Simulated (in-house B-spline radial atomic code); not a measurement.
**Fm⁵⁹⁺: parity violation, electron EDM and field shifts**

Aim: for Fm⁵⁹⁺, one electron outside the core [Kr] 4d3/2^4, the dipole amplitudes that the weak charge of the nucleus induces, the enhancement of an electron EDM and the field-shift constants, at three levels.

Method: Dirac-Hartree-Fock, RPA and Brueckner orbitals, sums over states, B-spline basis. Code: an in-house B-spline radial atomic code, version 1.

### Step 1. What is computed

```
element     : fermium (Z = 100)
charge      : +59
closed core : [Kr] 4d3/2^4
nucleus     : mass number 257, rms radius 5.885 fm
note        : closed in jj coupling only
```

### Step 2. The run and its levels

The run's settings:

```ini
basis_form = 2
Z = 100
core_configuration = [Kr] 4d-4
rms_radius = 5.885171946257791
mass_number = 257
speed_of_light = 137.035999084
box_radius = 1.167
lmax = 6
intervals = 53
virtual_cutoff = 20000.0
```

Run with:

```
$ python run_mb.py task.json out
```

The settings stand in task.json.

Main fields of the result record, rounded:

```text
status: converged
levels_used [hartree]:
  5s1/2: [-101.368, -101.4388]
  6s1/2: [-65.45536, -65.4855]
  7s1/2: [-37.81818, -37.84625]
  5p1/2: [-98.1247, -98.19582]
  6p1/2: [-63.62678, -63.65778]
  7p1/2: [-36.46944, -36.49891]
  5p3/2: [-90.65171, -90.70746]
  6p3/2: [-59.14198, -59.17018]
  7p3/2: [-31.16956, -31.19922]
  5d3/2: [-85.84773, -85.90408]
  6d3/2: [-56.40355, -56.43329]
  7d3/2: [-29.45622, -29.48818]
  4d5/2: [-140.034, -140.1649]
  5d5/2: [-84.17173, -84.2389]
  6d5/2: [-55.34607, -55.38222]
lowest_core_excitation [hartree]: 3.39697
```

Wall time 44 s (1 thread of Arm Neoverse N1, shared host); peak memory 0.22 GiB.

States that the finite box pushes up (7d3/2, 7p1/2, 7p3/2, 7s1/2) are left out of the tables; the next lower states can be squeezed a little too.

Valence levels (eV):

| state | DHF | Brueckner | shift |
| --- | --- | --- | --- |
| 5s1/2 | -2758.36 | -2760.29 | -1.93 |
| 6s1/2 | -1781.13 | -1781.95 | -0.820 |
| 5p1/2 | -2670.11 | -2672.04 | -1.94 |
| 6p1/2 | -1731.37 | -1732.22 | -0.844 |
| 5p3/2 | -2466.76 | -2468.28 | -1.52 |
| 6p3/2 | -1609.34 | -1610.10 | -0.767 |
| 5d3/2 | -2336.04 | -2337.57 | -1.53 |
| 6d3/2 | -1534.82 | -1535.63 | -0.809 |
| 4d5/2 | -3810.52 | -3814.08 | -3.56 |

### Step 3. Parity-violating amplitudes

The record's fields for this part:

```text
pnc:
  - ["6s1/2", "5s1/2", 0.059815, 0.054883, 0.054857]
  - ["5d3/2", "5s1/2", 0.52418, 0.47808, 0.47922]
  - ["6p1/2", "5p1/2", 0.056265, 0.052041, 0.05226]
  - ["5p3/2", "5p1/2", 0.56441, 0.51907, 0.52026]
  - ["7s1/2", "5s1/2", 0.057157, 0.05403, 0.054068]
```

Size of E1 per unit weak charge (10⁻¹¹ e bohr):

| pair of states | DHF | RPA | Brueckner + RPA |
| --- | --- | --- | --- |
| 6s1/2 – 5s1/2 | 0.05982 | 0.05488 | 0.05486 |
| 5d3/2 – 5s1/2 | 0.5242 | 0.4781 | 0.4792 |
| 6p1/2 – 5p1/2 | 0.05627 | 0.05204 | 0.05226 |
| 5p3/2 – 5p1/2 | 0.5644 | 0.5191 | 0.5203 |

### Step 4. Electron EDM and scalar-pseudoscalar coupling

From the result record:

```text
edm:
  - ["5s1/2", 925.53, 842.82, 844.84, -6.8916, -6.2783, -6.2932]
  - ["6s1/2", 1408.6, 1380.1, 1382.5, -10.497, -10.286, -10.304]
  - ["5p1/2", -958.28, -878.26, -880.23, 7.1359, 6.5427, 6.5574]
  - ["6p1/2", -1433.8, -1407.1, -1409.5, 10.685, 10.488, 10.506]
```

Enhancement factor of the electron EDM:

| state | DHF | RPA | Brueckner + RPA |
| --- | --- | --- | --- |
| 5s1/2 | 925.5 | 842.8 | 844.8 |
| 6s1/2 | 1409 | 1380 | 1382 |
| 5p1/2 | -958.3 | -878.3 | -880.2 |
| 6p1/2 | -1434 | -1407 | -1410 |

### Step 5. Response to the nuclear radius

The record's fields for this part:

```text
field_shift [state, GHz/fm^2 (three levels)]:
  - ["5s1/2", 13116.0, 12906.0, 12942.0]
  - ["6s1/2", 7469.6, 7325.6, 7336.5]
  - ["5p1/2", 2172.8, 1545.5, 1550.7]
  - ["6p1/2", 1265.2, 903.18, 904.75]
  - ["5p3/2", 0.035593, -448.11, -449.35]
  - ["6p3/2", 0.022906, -281.04, -281.44]
  - ["5d3/2", 0.0005562, -430.05, -431.24]
  - ["6d3/2", 0.00038383, -275.64, -275.96]
  - ["4d5/2", 2.6237e-08, -1034.8, -1037.4]
  - ["5d5/2", 1.8113e-08, -392.88, -393.68]
```

Field-shift constants (GHz/fm²):

| state | DHF | RPA | Brueckner + RPA |
| --- | --- | --- | --- |
| 5s1/2 | 13116 | 12906 | 12942 |
| 6s1/2 | 7470 | 7326 | 7336 |
| 5p1/2 | 2173 | 1546 | 1551 |
| 6p1/2 | 1265 | 903.2 | 904.8 |
| 5p3/2 | 0.03559 | -448.1 | -449.4 |
| 6p3/2 | 0.02291 | -281.0 | -281.4 |
| 5d3/2 | 0.0005562 | -430.1 | -431.2 |
| 6d3/2 | 0.0003838 | -275.6 | -276.0 |

### Step 6. Summary of results

```
                               quantity                   value
E1 (6s1/2 – 5s1/2) per unit weak charge  0.05486 × 10⁻¹¹ e bohr
                 EDM enhancement, 5s1/2                   844.8
 atomic EDM per C_SP and nucleon, 5s1/2     -6.293 × 10⁻²⁰ e cm
                     field shift, 5s1/2           12942 GHz/fm²
```

**Reading.** For 6s1/2 – 5s1/2 core polarisation (RPA) moves the amplitude by -8.2 % and the Brueckner orbitals by a further -0.047 %. The EDM enhancement of 5s1/2 is 845, so in that state the EDM exceeds the electron's own. It is not the lowest valence state computed (4d5/2). These effects come from s and p1/2 electrons at the nucleus and grow steeply with Z. 5p3/2 has no density at the nucleus, so its DHF field shift is near zero; the RPA value, -448 GHz/fm², comes from the core's response and has the opposite sign to that of the s states. Breit, QED, the neutron skin and higher orders are left out.
